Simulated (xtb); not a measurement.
# One shape, several levels: KNa (Sodium Potassium)

Wanted: a comparison of 3 runs (GFN-FF, GFN1-xTB, GFN2-xTB) of KNa (Sodium Potassium). 

Program for the calculation: xtb 6.7.1.

4 further runs of the same task are left out: 3 that didn't finish, 1 set aside as unsound or not needed.

### 1 The molecule

The species is KNa (2 atoms), meant as a singlet with charge 0. As SMILES, `[Na][K]`. The shape comes from GFN2-xTB, which is rough for such elements, and wasn't checked as a minimum.

Bond lengths: Na1–K2 3.048 Å.

### 2 Energy and gradient at GFN-FF (run 1)

xtb.inp reads:

```
$chrg 0
$spin 0
$end
```

coord reads:

```
$coord
      0.000000000000      0.000000000000      0.000000000000  na
      0.000000000000      0.000000000000      5.759110440148  k
$end
```

On the command line:

```
$ xtb coord --grad -I xtb.inp --gff > out.txt 2> xtb.err
```

Output:

```text
* xtb version 6.7.1
[...]
         ::                     SUMMARY                     ::
         :::::::::::::::::::::::::::::::::::::::::::::::::::::
         :: total energy              -0.007427102843 Eh    ::
         :: gradient norm              0.015516122883 Eh/a0 ::
         ::.................................................::
         :: bond energy               -0.010209289411 Eh    ::
         :: angle energy               0.000000000000 Eh    ::
         :: torsion energy             0.000000000000 Eh    ::
         :: repulsion energy           0.003068451878 Eh    ::
         :: electrostat energy        -0.000003149446 Eh    ::
         :: dispersion energy         -0.000283115864 Eh    ::
         :: HB energy                  0.000000000000 Eh    ::
         :: XB energy                  0.000000000000 Eh    ::
         :: bonded atm energy          0.000000000000 Eh    ::
         :: external energy            0.000000000000 Eh    ::
         :: add. restraining           0.000000000000 Eh    ::
         :: total charge              -0.000000000000 e     ::
[...]
molecular dipole:
                 x           y           z       tot (Debye)
 q only:        0.000       0.000      -0.009       0.023
           -------------------------------------------------
          | TOTAL ENERGY               -0.007427102843 Eh   |
          | GRADIENT NORM               0.015516122883 Eh/α |
           -------------------------------------------------
########################################################################
[WARNING] Runtime exception occurred
-1- gfnff_setup: Could not read topology file.
########################################################################
[...]
```

Standard error:

```text
normal termination of xtb
```

It took 0.014 s on 1 thread of Arm Neoverse V1, shared host.

### 3 Energy and gradient at GFN1-xTB (run 2)

.CHRG reads:

```
0
```

.UHF reads:

```
0
```

mol.coord reads:

```
$coord
      0.000000000000      0.000000000000      0.000000000000  na
      0.000000000000      0.000000000000      5.759110440148  k
$end
```

On the command line:

```
$ xtb --gfn 1 --grad --json -- mol.coord | tee out.txt
```

Output:

```text
* xtb version 6.7.1
[...]
          :  # basis functions                   8          :
[...]
          :  # electrons                         2          :
[...]
          :  Hamiltonian                  GFN1-xTB          :
[...]
          :  net charge                          0          :
          :  unpaired electrons                  0          :
[...]
   *** convergence criteria satisfied after 8 iterations ***
[...]
         ::                     SUMMARY                     ::
         :::::::::::::::::::::::::::::::::::::::::::::::::::::
         :: total energy              -0.603213697740 Eh    ::
         :: gradient norm              0.014340770445 Eh/a0 ::
         :: HOMO-LUMO gap              2.655944049182 eV    ::
         ::.................................................::
         :: SCC energy                -0.608539396973 Eh    ::
         :: -> electrostatic           0.000853213666 Eh    ::
         :: repulsion energy           0.005514541245 Eh    ::
         :: dispersion energy         -0.000188842012 Eh    ::
         :: halogen bond corr.         0.000000000000 Eh    ::
         :: add. restraining           0.000000000000 Eh    ::
         :: total charge               0.000000000000 e     ::
         :::::::::::::::::::::::::::::::::::::::::::::::::::::
[...]
         1        2.0000           -0.3162604              -8.6059 (HOMO)
         2                         -0.2186562              -5.9499 (LUMO)
[...]
          | TOTAL ENERGY               -0.603213697740 Eh   |
          | GRADIENT NORM               0.014340770445 Eh/α |
          | HOMO-LUMO GAP               2.655944049182 eV   |
           -------------------------------------------------
[...]
```

Standard error:

```text
normal termination of xtb
```

Wall time 0.018 s (1 thread of Arm Neoverse V1, shared host).

### 4 Energy and gradient at GFN2-xTB (run 3)

input.xyz reads:

```xyz
2
start
Na     0.000000     0.000000     0.000000
K      0.000000     0.000000     3.047590
```

On the command line:

```
$ xtb input.xyz --grad --json --parallel 1 > out.txt
```

Output:

```text
* xtb version 6.7.1
[...]
          :  # basis functions                   8          :
[...]
          :  # electrons                         2          :
[...]
          :  Hamiltonian                  GFN2-xTB          :
[...]
          :  net charge                          0          :
          :  unpaired electrons                  0          :
[...]
   *** convergence criteria satisfied after 9 iterations ***
[...]
         ::                     SUMMARY                     ::
         :::::::::::::::::::::::::::::::::::::::::::::::::::::
         :: total energy              -0.402523546648 Eh    ::
         :: gradient norm              0.000003416391 Eh/a0 ::
         :: HOMO-LUMO gap              2.422855687125 eV    ::
         ::.................................................::
         :: SCC energy                -0.409187413234 Eh    ::
         :: -> isotropic ES            0.000000059044 Eh    ::
         :: -> anisotropic ES          0.003439494386 Eh    ::
         :: -> anisotropic XC          0.005025525442 Eh    ::
         :: -> dispersion             -0.000206028419 Eh    ::
         :: repulsion energy           0.006663866587 Eh    ::
         :: add. restraining           0.000000000000 Eh    ::
         :: total charge               0.000000000000 e     ::
         :::::::::::::::::::::::::::::::::::::::::::::::::::::
[...]
         1        2.0000           -0.1890577              -5.1445 (HOMO)
         2                         -0.1000194              -2.7217 (LUMO)
[...]
          | TOTAL ENERGY               -0.402523546648 Eh   |
          | GRADIENT NORM               0.000003416391 Eh/α |
          | HOMO-LUMO GAP               2.422855687125 eV   |
           -------------------------------------------------
[...]
```

Standard error:

```text
normal termination of xtb
```

It took 0.022 s on 1 thread of Arm Neoverse V1, shared host.

### 5 The series

```csv
run,level,energy (Eh),dipole moment (D),dispersion energy (kJ/mol),largest force (eV/Å),wall time
1,GFN-FF,-0.007427,0.02,-0.74,0.564,0.014 s
2,GFN1-xTB,-0.603214,2.36,-0.50,0.521,0.018 s
3,GFN2-xTB,-0.402524,0.20,-0.54,0.000,0.022 s
```

### 6 Outcome

| quantity | value |
| --- | --- |
| run 3: total energy | -0.40252 Eh |
| run 3: dipole moment | 0.20 D |
| run 3: HOMO energy | -5.14 eV |
| run 3: LUMO energy | -2.72 eV |
| run 3: HOMO–LUMO gap | 2.42 eV |
| run 3: dispersion energy | -0.54 kJ/mol |
| run 3: largest force on an atom | 0.000 eV/Å |
| run 3: mean polarisability (D4 model) | 71.6 bohr³ |

**Reading.** The dipole moment (its size) runs from 0.02 D (GFN-FF) to 2.36 D (GFN1-xTB). The two dipoles point in opposite directions. Force-field and semi-empirical energies have zeros of their own, so their totals don't compare. All runs together took 0.054 s, the longest 0.022 s.
